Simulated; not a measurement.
# Sb: a closer look at a trial structure

Aim: for this structure of Sb, see whether it has a gap, which orbitals make up the states near it and how charge is shared, tighten the relaxation and compute its phonons.

Computed with an electronic-structure code (DFT PBE, scalar-relativistic, plane waves, PAW, unless a step's input says otherwise).

1 further run of the same task is left out (set aside as unsound or not needed).

### Step 1. The system as given

The structure is hexagonal, space group P6_3/mmc (No. 194). Conventional cell: a = 4.322 Å, b = 4.322 Å, c = 22.382 Å, α = 90.00°, β = 90.00°, γ = 120.00°. Around Sb (site symmetry 3m) lie 6 Sb at 3.09 to 3.10 Å. Around Sb (site symmetry -6m2) lie 6 Sb at 3.16 Å. Sb (site symmetry 3m) is surrounded by 6 Sb at 3.09 to 3.16 Å. Around Sb (site symmetry -3m) lie 6 Sb at 3.10 Å.

As a file:

```
Sb
1.0
     4.32188    0.00000    0.00000
    -2.16094    3.74285    0.00000
     0.00000    0.00000   22.38239
Sb
12
Direct
  0.66667 0.33333 0.91778
  0.33333 0.66667 0.41778
  0.33333 0.66667 0.08222
  0.66667 0.33333 0.58222
  0.00000 0.00000 0.25000
  0.00000 0.00000 0.75000
  0.66667 0.33333 0.33627
  0.33333 0.66667 0.83627
  0.33333 0.66667 0.66373
  0.66667 0.33333 0.16373
  0.00000 0.00000 0.00000
  0.00000 0.00000 0.50000
```

It is the end of an earlier relaxation with the same method, from a generated guess; it is a trial structure. At a tolerance of 0.05 Å it has space group P6_3/mmc (No. 194); it has 30.17 Å³/atom, an uncorrected energy of +0.07 eV/atom over the standard state.

### Step 2. Static run: bands, density of states and charges

The input, input.yaml:

```yaml
crystal:
  lattice:
    - [4.3218759954, 0.0, 0.0]
    - [-2.1609379977, 3.742854404, 0.0]
    - [0.0, 0.0, 22.3823927]
  atoms:
    - { symbol: Sb, position: [0.6666666667, 0.3333333333, 0.917784] }
    - { symbol: Sb, position: [0.3333333333, 0.6666666667, 0.417784] }
    - { symbol: Sb, position: [0.3333333333, 0.6666666667, 0.082216] }
    - { symbol: Sb, position: [0.6666666667, 0.3333333333, 0.582216] }
    - { symbol: Sb, position: [0.0, 0.0, 0.25] }
    - { symbol: Sb, position: [0.0, 0.0, 0.75] }
    - { symbol: Sb, position: [0.6666666667, 0.3333333333, 0.336268] }
    - { symbol: Sb, position: [0.3333333333, 0.6666666667, 0.836268] }
    - { symbol: Sb, position: [0.3333333333, 0.6666666667, 0.663732] }
    - { symbol: Sb, position: [0.6666666667, 0.3333333333, 0.163732] }
    - { symbol: Sb, position: [0.0, 0.0, 0.0] }
    - { symbol: Sb, position: [0.0, 0.0, 0.5] }
basis:
  ecutwfc: 420
kpoints:
  mp_grid: { grid: [12, 12, 2] }
  band_path:
    path:
      - [[0.0, 0.0, 0.0], [0.5, 0.0, 0.0], [0.33333333, 0.33333333, 0.0], [0.0, 0.0, 0.0], [0.0, 0.0, 0.5], [0.5, 0.0, 0.5], [0.33333333, 0.33333333, 0.5], [0.0, 0.0, 0.5]]
      - [[0.5, 0.0, 0.5], [0.5, 0.0, 0.0]]
      - [[0.33333333, 0.33333333, 0.5], [0.33333333, 0.33333333, 0.0]]
    npoints: 10
hamiltonian:
  xc: pbe
scf:
  occupations: { method: gaussian, width: 0.1 }
  n_extra_bands: 30
output:
  forces: true
  stress: true
  eigenvalues: true
  populations: true
  dos: { projected: true, de: 0.02, nscf_kmesh: { grid: [15, 15, 3] } }
  bader: false
```

Command:

```console
$ dft run input.yaml --threads 4 --pin off --max-ram 8192MiB --backend cpu --events-out ev --progress --plain --runs-dir out
```

Standard output:

```text
Warning: RAYON_NUM_THREADS=4 ignored (pool sized by the plan → 4); use --threads N
scf.n_extra_bands = 30 over 90 filled bands (N_el = 180.0): the run solves 120 bands
Engine: dft, aarch64-unknown-linux-gnu
Pseudopotentials: kind: paw
Pseudopotential: Sb, paw, valence charge 15, recommended cutoff 420 eV (normal), Sb.paw
Functional definition: PBE
  parameter kappa = 0.804
  parameter beta = 0.06672455060314922
  exchange = pbe_x(kappa = kappa, mu = beta*pi^2/3)
  correlation = pbe_c(beta = beta)
Crystal: 12 atoms, lattice volume = 362.061 Å³
Basis set: ecut = 420 eV, 7053 PW (Γ), exchange–correlation on 60×60×300 points (8 copies of the dense FFT grid, shifted against one another)
Bands: 120, of which v1, the nominal top of the filled ones, is band 90 counted from 1 (89 counted from 0)
Symmetry: 24 space group operations
Space group: P63/mmc (ITA 194), of the structure as read, at distance tolerance 7.1e-5 Å
k-points: 38 of 288
Non-local potential: Sb, projectors of the file, l = 0: 2, l = 1: 2, l = 2: 2, l = 3: 2
PAW form: soft (Blöchl's): semilocal exchange-correlation on the pseudo side does not see the compensation charge
PAW one-centre angular grid: Sb, 590 points (default); XC on 64 Gauss nodes
Initial density: superposition of atomic densities (neutral atoms: chi_scale 0, normalization atom), corrected by the library's trained network
Initial wavefunctions: pseudopotential atomic-orbital guess
Functional: x = pbe(κ = 0.804, μ = 0.2195149727645171), c = pbe(β = 0.06672455060314922)
SCF iter   1: F=—  HF=-77812.986563 eV  |F-HF|=—  |Δ(HF+E_count)|=         —  Δρ=1.14e-3  dr2=9.34e-3  ethr=1.77e-3  ⟨swp⟩=6.4  Hψ=18502  notcnv=0  defer=365
preconditioner: auto → Kerker (q_TF=auto, 2.428 Å⁻¹)  [metal: Δε(μ)=0.014 eV  Ē_g=9.303 eV  σ=0.100 eV  W_gap=0.08  n_scr=94 (ndim 8)  ℏωp=15.1 eV  f_vac=0.003  D(μ)=5.15/eV (n_scr^D=10)]
SCF iter   2: F=—  HF=-77812.981149 eV  |F-HF|=—  |Δ(HF+E_count)|=   5.41e-3  Δρ=6.63e-4  dr2=4.44e-3  ethr=5.19e-6  ⟨swp⟩=2.0  Hψ=8640  notcnv=0  defer=394
SCF iter   3: F=—  HF=-77812.981463 eV  |F-HF|=—  |Δ(HF+E_count)|=   3.14e-4  Δρ=3.01e-4  dr2=9.32e-4  ethr=2.47e-6  ⟨swp⟩=3.0  Hψ=7145  notcnv=0  defer=394
SCF iter   4: F=—  HF=-77812.981648 eV  |F-HF|=—  |Δ(HF+E_count)|=   1.85e-4  Δρ=1.72e-4  dr2=1.15e-4  ethr=5.18e-7  ⟨swp⟩=2.0  Hψ=4366  notcnv=0  defer=394
SCF iter   5: F=—  HF=-77812.981607 eV  |F-HF|=—  |Δ(HF+E_count)|=   4.16e-5  Δρ=3.45e-5  dr2=1.21e-5  ethr=6.39e-8  ⟨swp⟩=2.0  Hψ=7127  notcnv=0  defer=394
SCF iter   6: F=—  HF=-77812.981711 eV  |F-HF|=—  |Δ(HF+E_count)|=   1.04e-4  Δρ=2.38e-5  dr2=3.10e-6  ethr=6.70e-9  ⟨swp⟩=2.0  Hψ=6089  notcnv=0  defer=394
SCF iter   7: F=—  HF=-77812.981710 eV  |F-HF|=—  |Δ(HF+E_count)|=   5.93e-7  Δρ=7.36e-6  dr2=3.21e-7  ethr=1.72e-9  ⟨swp⟩=2.0  Hψ=6042  notcnv=0  defer=394
SCF iter   8: F=-77812.981710 eV  HF=-77812.981710 eV  |F-HF|=8.09e-9  |Δ(HF+E_count)|=   1.34e-8  Δρ=1.83e-6  dr2=2.29e-8  ethr=5.56e-11  ⟨swp⟩=15.9  Hψ=26096  notcnv=0
SCF 1 converged in 8 iterations: F = -77812.981710 eV  dr2 = 2.29e-8
NSCF: frozen V_eff on 93 k-points
NSCF: frozen V_eff on 54 k-points
SCF converged after 8 iterations
Free energy (F): -77812.981710 eV
Harris-Foulkes:  -77812.981710 eV  (|F-HF|=8.09e-9)
Internal energy: -77812.955839 eV  (E = F + TS)
E sigma→0 (E₀):  -77812.968774 eV
Entropy (-TS):   -0.025872 eV (-2.156 meV/atom)
Fermi energy:    9.788882 eV
--- Per-component energies (eV) ---
  E_band       = -2030.667001
  E_kinetic    = 2477.608088
  E_local      = -18991.427092  (includes V_loc(G=0)·N_el)
  E_nonlocal   = 4343.924124
  E_hartree    = 8610.024840
  E_xc         = -1659.373623
  E_vxc        = -1152.374633  (∫ρ·V_xc dr)
  E_paw        = -54901.570523  (= ΣΔE_a)
  E_vpaw       = -5928.442056  (= ΣTr[D̂ρ^β])
  E_aug_tail   = -0.000018  (compensation charges beyond the density's cutoff)
  E_ewald      = -17692.141635
  E_smearing   = -0.025872  (= −TS)
  E_closure    = -0.000000  (closes the sum)
  Σ components = -77812.981710   (vs F -77812.981710, Δ=0.00e0)
--- Forces (eV/Å), atoms counted from 1 ---
  atom   1  Sb     0.00000000    -0.00000000    -0.00283930
  atom   2  Sb    -0.00000000     0.00000000    -0.00283930
  atom   3  Sb    -0.00000000     0.00000000     0.00283930
  atom   4  Sb     0.00000000    -0.00000000     0.00283930
  atom   5  Sb     0.00000000    -0.00000000     0.00000000
  atom   6  Sb     0.00000000     0.00000000     0.00000000
  atom   7  Sb    -0.00000000     0.00000000    -0.00604092
  atom   8  Sb    -0.00000000    -0.00000000    -0.00604092
  atom   9  Sb    -0.00000000    -0.00000000     0.00604092
  atom  10  Sb    -0.00000000     0.00000000     0.00604092
  atom  11  Sb    -0.00000000     0.00000000    -0.00000000
  atom  12  Sb    -0.00000000    -0.00000000     0.00000000
  max |Σ_I F_I| component: 6.65e-18 eV/Å
--- Stress (GPa, compression-positive) ---
        0.022657      -0.000000       0.000000
        0.000000       0.022657      -0.000000
        0.000000      -0.000000      -0.002111
  P = ⅓ Tr σ = 0.0144 GPa (0.144 kbar)
--- Band table (eV; the first three rows and the last of 38) ---
  k-point 0: bands = ["-19.3705", "-19.3705", "-19.3647", "-19.3647", "-19.3528", "-19.3528", "-19.3413", "-19.3413", "-19.3122", "-19.3108", "-19.3108", "-19.3104", "-19.3087", "-19.3087", "-19.2947", "-19.2873", "-19.2873", "-19.2870", "-19.2863", "-19.2863", "-19.2825", "-19.2825", "-19.2813", "-19.2813", "-19.2773", "-19.2673", "-19.2620", "-19.2620", "-19.2619", "-19.2619", "-19.2508", "-19.2499", "-19.2499", "-19.2472", "-19.2472", "-19.2455", "-19.2318", "-19.2318", "-19.2180", "-19.2166", "-19.2165", "-19.2165", "-19.2130", "-19.2130", "-19.2119", "-19.2119", "-19.2005", "-19.2002", "-19.1972", "-19.1972", "-19.1972", "-19.1972", "-19.1785", "-19.1785", "-19.1680", "-19.1680", "-19.1351", "-19.1351", "-19.1321", "-19.1321", "-2.5187", "-2.2913", "-2.1699", "-1.4290", "-1.3376", "-0.0262", "-0.0003", "1.7213", "1.8878", "3.7229", "3.9611", "5.1149", "7.8638", "8.3366", "8.3366", "8.4236", "8.4236", "8.4934", "8.4934", "8.5650", "8.6837", "8.8220", "8.8220", "8.9015", "8.9015", "9.4154", "9.5252", "9.5252", "9.6445", "9.6910", "9.6910", "10.2252", "10.5078", "10.5279", "10.5279", "10.8648", "10.8648", "11.2232", "11.5845", "11.7228", "11.7228", "12.2255", "12.2255", "12.4649", "12.6995", "12.6995", "12.8492", "13.4606", "14.0386", "14.3211", "15.1162", "15.1162", "15.1760", "15.3122", "15.3122", "15.5200", "15.9248", "15.9248", "16.2696", "16.2950"]
  k-point 1: bands = ["-19.3683", "-19.3683", "-19.3683", "-19.3683", "-19.3467", "-19.3467", "-19.3467", "-19.3467", "-19.3114", "-19.3114", "-19.3092", "-19.3092", "-19.3092", "-19.3092", "-19.2915", "-19.2915", "-19.2890", "-19.2890", "-19.2890", "-19.2890", "-19.2772", "-19.2772", "-19.2772", "-19.2772", "-19.2719", "-19.2719", "-19.2671", "-19.2671", "-19.2671", "-19.2671", "-19.2479", "-19.2479", "-19.2457", "-19.2457", "-19.2457", "-19.2457", "-19.2258", "-19.2258", "-19.2258", "-19.2258", "-19.2173", "-19.2173", "-19.2114", "-19.2114", "-19.2114", "-19.2114", "-19.2003", "-19.2003", "-19.1975", "-19.1975", "-19.1975", "-19.1975", "-19.1729", "-19.1729", "-19.1729", "-19.1729", "-19.1335", "-19.1335", "-19.1335", "-19.1335", "-2.4499", "-2.4499", "-1.8722", "-1.8722", "-0.7597", "-0.7597", "0.8462", "0.8462", "2.8214", "2.8214", "4.7221", "4.7221", "8.1239", "8.1239", "8.3638", "8.3638", "8.3638", "8.3638", "8.6220", "8.6220", "8.6220", "8.6220", "9.0969", "9.0969", "9.1876", "9.1876", "9.1876", "9.1876", "9.9355", "9.9355", "10.1060", "10.1060", "10.1060", "10.1060", "10.8449", "10.8449", "11.3187", "11.3187", "11.3187", "11.3187", "12.0207", "12.0207", "12.5177", "12.5177", "12.5177", "12.5177", "13.2264", "13.2264", "14.1733", "14.1733", "15.2268", "15.2268", "15.2268", "15.2268", "15.2832", "15.2832", "16.0287", "16.0287", "16.0287", "16.0287"]
  k-point 2: bands = ["-19.3702", "-19.3671", "-19.3643", "-19.3615", "-19.3526", "-19.3503", "-19.3409", "-19.3393", "-19.3112", "-19.3106", "-19.3103", "-19.3096", "-19.3076", "-19.3069", "-19.2938", "-19.2892", "-19.2890", "-19.2880", "-19.2869", "-19.2853", "-19.2799", "-19.2794", "-19.2788", "-19.2775", "-19.2750", "-19.2668", "-19.2663", "-19.2646", "-19.2636", "-19.2631", "-19.2506", "-19.2476", "-19.2476", "-19.2464", "-19.2462", "-19.2451", "-19.2341", "-19.2333", "-19.2201", "-19.2181", "-19.2173", "-19.2168", "-19.2121", "-19.2120", "-19.2119", "-19.2118", "-19.2011", "-19.2009", "-19.1985", "-19.1984", "-19.1977", "-19.1975", "-19.1809", "-19.1786", "-19.1708", "-19.1682", "-19.1387", "-19.1358", "-19.1353", "-19.1323", "-2.4503", "-2.2232", "-2.1035", "-1.3649", "-1.2753", "0.0255", "0.0525", "1.7418", "1.9087", "3.6400", "3.8752", "4.8246", "7.5932", "7.6914", "7.9252", "7.9413", "8.0338", "8.0464", "8.2310", "8.2581", "8.4539", "8.7247", "8.8148", "8.8354", "8.8681", "9.2990", "9.4523", "9.6206", "9.7519", "9.7618", "10.0597", "10.2834", "10.4954", "10.6590", "10.9642", "11.0603", "11.1796", "11.4304", "11.5112", "11.8630", "12.0708", "12.3325", "12.5059", "12.5089", "12.8271", "12.9710", "13.0714", "13.4505", "14.0770", "14.2282", "14.8326", "14.9083", "15.1842", "15.2139", "15.2748", "15.4644", "15.9536", "16.1462", "16.3468", "16.3849"]
  k-point 37: bands = ["-19.3334", "-19.3334", "-19.3207", "-19.3207", "-19.3186", "-19.3186", "-19.3088", "-19.3088", "-19.3072", "-19.3072", "-19.3069", "-19.3069", "-19.2954", "-19.2954", "-19.2825", "-19.2825", "-19.2789", "-19.2789", "-19.2750", "-19.2750", "-19.2717", "-19.2717", "-19.2707", "-19.2707", "-19.2668", "-19.2668", "-19.2607", "-19.2607", "-19.2607", "-19.2607", "-19.2598", "-19.2598", "-19.2550", "-19.2550", "-19.2498", "-19.2498", "-19.2324", "-19.2324", "-19.2202", "-19.2202", "-19.2191", "-19.2191", "-19.2182", "-19.2182", "-19.2129", "-19.2129", "-19.2125", "-19.2125", "-19.2121", "-19.2121", "-19.2102", "-19.2102", "-19.1893", "-19.1893", "-19.1884", "-19.1884", "-19.1855", "-19.1855", "-19.1855", "-19.1855", "0.3343", "0.3343", "0.5584", "0.5584", "0.5798", "0.5798", "0.6096", "0.6096", "0.7356", "0.7356", "0.9251", "0.9251", "5.2033", "5.2033", "5.2159", "5.2159", "5.2650", "5.2650", "6.3277", "6.3277", "6.4104", "6.4104", "6.5683", "6.5683", "8.2811", "8.2811", "8.4401", "8.4401", "8.7101", "8.7101", "10.8257", "10.8257", "10.8763", "10.8763", "11.1828", "11.1828", "13.2808", "13.2808", "13.4723", "13.4723", "13.4912", "13.4912", "14.9904", "14.9904", "15.0005", "15.0005", "15.3474", "15.3474", "15.5706", "15.5706", "15.6413", "15.6413", "15.7411", "15.7411", "16.3530", "16.3530", "16.6072", "16.6072", "16.6752", "16.6752"]
--- Löwdin populations: 12 sites ---
  site symbol       q [e]
     0     Sb     14.9708
     1     Sb     14.9708
     2     Sb     14.9708
     3     Sb     14.9708
     4     Sb     14.9876
     5     Sb     14.9876
     6     Sb     14.9494
     7     Sb     14.9494
     8     Sb     14.9494
     9     Sb     14.9494
    10     Sb     14.9551
    11     Sb     14.9551
  spilling = 0.002409 (of n_electrons = 180.000000)
```

It took 2.1 min on 4 threads of Arm Neoverse V2, shared host; peak memory 2.8 GiB.

By site:

```
atom  Löwdin electrons
 Sb1             14.97
 Sb2             14.97
 Sb3             14.97
 Sb4             14.97
 Sb5             14.99
 Sb6             14.99
 Sb7             14.95
 Sb8             14.95
 Sb9             14.95
Sb10             14.95
Sb11             14.96
Sb12             14.96
```

The Löwdin counts miss 0.43 of the 180 electrons, which the atomic orbitals do not span, so they are no charges.

From bands.tsv, the levels nearest the Fermi level at the path's corners, in eV from the Fermi level:

```
point  band 87  band 88  band 89  band 90  band 91  band 92  band 93  band 94
    Γ    -0.26    -0.26    -0.14    -0.10    -0.10     0.44     0.72     0.74
    M    -1.93    -0.47    -0.46    -0.37    -0.32    -0.24     0.14     1.38
    K    -2.28    -0.20    -0.13    -0.13    -0.13     0.00     0.00     2.08
    Γ    -0.26    -0.26    -0.14    -0.10    -0.10     0.44     0.72     0.74
    A    -0.60    -0.60     0.15     0.15     0.32     0.32     0.32     0.32
    L    -1.29    -1.29    -1.11    -1.11     0.48     0.48     0.66     0.66
    H    -1.35    -1.35    -1.08    -1.08     1.04     1.04     1.09     1.09
    A    -0.60    -0.60     0.15     0.15     0.32     0.32     0.32     0.32
    L    -1.29    -1.29    -1.11    -1.11     0.48     0.48     0.66     0.66
    M    -1.93    -0.47    -0.46    -0.37    -0.32    -0.24     0.14     1.38
    H    -1.35    -1.35    -1.08    -1.08     1.04     1.04     1.09     1.09
    K    -2.28    -0.20    -0.13    -0.13    -0.13     0.00     0.00     2.08
```

States per cell in windows of 1 eV, from dos.tsv and pdos.tsv (zero at the Fermi level):

```
from  to  total  Sb 5s  Sb 5p
  -8  -7   3.40   2.75   0.64
  -7  -6   1.23   0.98   0.25
  -6  -5   1.06   0.38   0.68
  -5  -4   4.84   0.21   4.60
  -4  -3   7.52   0.38   7.09
  -3  -2   8.79   0.60   8.11
  -2  -1   7.50   0.63   6.76
  -1   0   6.69   0.71   5.83
   0   1   6.32   0.68   5.42
   1   2   6.23   0.56   5.33
   2   3   7.51   0.43   6.01
   3   4   8.84   0.26   6.08
   4   5   9.14   0.13   5.26
   5   6   8.04   0.06   3.28
```

Below -8 eV lie 139 or so more states.

### Step 3. Variant: preconditioner kerker, accuracy high

Edit input.yaml of step 2 so:

```diff
@@ -22,8 +22,2 @@
   mp_grid: { grid: [12, 12, 2] }
-  band_path:
-    path:
-      - [[0.0, 0.0, 0.0], [0.5, 0.0, 0.0], [0.33333333, 0.33333333, 0.0], [0.0, 0.0, 0.0], [0.0, 0.0, 0.5], [0.5, 0.0, 0.5], [0.33333333, 0.33333333, 0.5], [0.0, 0.0, 0.5]]
-      - [[0.5, 0.0, 0.5], [0.5, 0.0, 0.0]]
-      - [[0.33333333, 0.33333333, 0.5], [0.33333333, 0.33333333, 0.0]]
-    npoints: 10
 hamiltonian:
@@ -32,9 +26,7 @@
   occupations: { method: gaussian, width: 0.1 }
-  n_extra_bands: 30
+  mixing: { preconditioner: kerker }
 output:
   forces: true
+  eigenvalues: true
   stress: true
-  eigenvalues: true
-  populations: true
-  dos: { projected: true, de: 0.02, nscf_kmesh: { grid: [15, 15, 3] } }
-  bader: false
+accuracy: high
```

Command:

```console
$ dft run input.yaml --threads 4 --pin off --max-ram 8192MiB --backend cpu --events-out ev --progress --plain --runs-dir out
```

Standard output, shortened:

```text
Warning: RAYON_NUM_THREADS=4 ignored (pool sized by the plan → 4); use --threads N
[...]
[... 3 set-up lines as earlier in the session ...]
[...]
Crystal: 12 atoms, lattice volume = 362.061 Å³
Basis set: ecut = 420 eV, 7053 PW (Γ), exchange–correlation on 72×72×360 points (8 copies of the dense FFT grid, shifted against one another)
[...]
  atom   5  Sb     0.00000000    -0.00000000     0.00000000
  atom   6  Sb     0.00000000     0.00000000     0.00000000
  atom   7  Sb    -0.00000000     0.00000000    -0.00603031
  atom   8  Sb    -0.00000000    -0.00000000    -0.00603031
[...]
--- Stress (GPa, compression-positive) ---
        0.022656       0.000000       0.000000
        0.000000       0.022656      -0.000000
        0.000000      -0.000000      -0.002089
  P = ⅓ Tr σ = 0.0144 GPa (0.144 kbar)
--- Band table (eV; the first three rows and the last of 38) ---
[...]
```

It took 30 s on 4 threads of Arm Neoverse V2, shared host; peak memory 1.7 GiB.

```
    run     ending  energy change  pressure (GPa)  gap (eV)  force (eV/Å)  cycles     time
 step 2  converged              0             0.0      0.00          0.01       8  2.1 min
variant  converged   0.0 meV/atom             0.0      0.00          0.01      11     30 s
```

The changed input (mixing and accuracy level) leaves the energy the same to the digits printed.

[end of part 1 of 3]
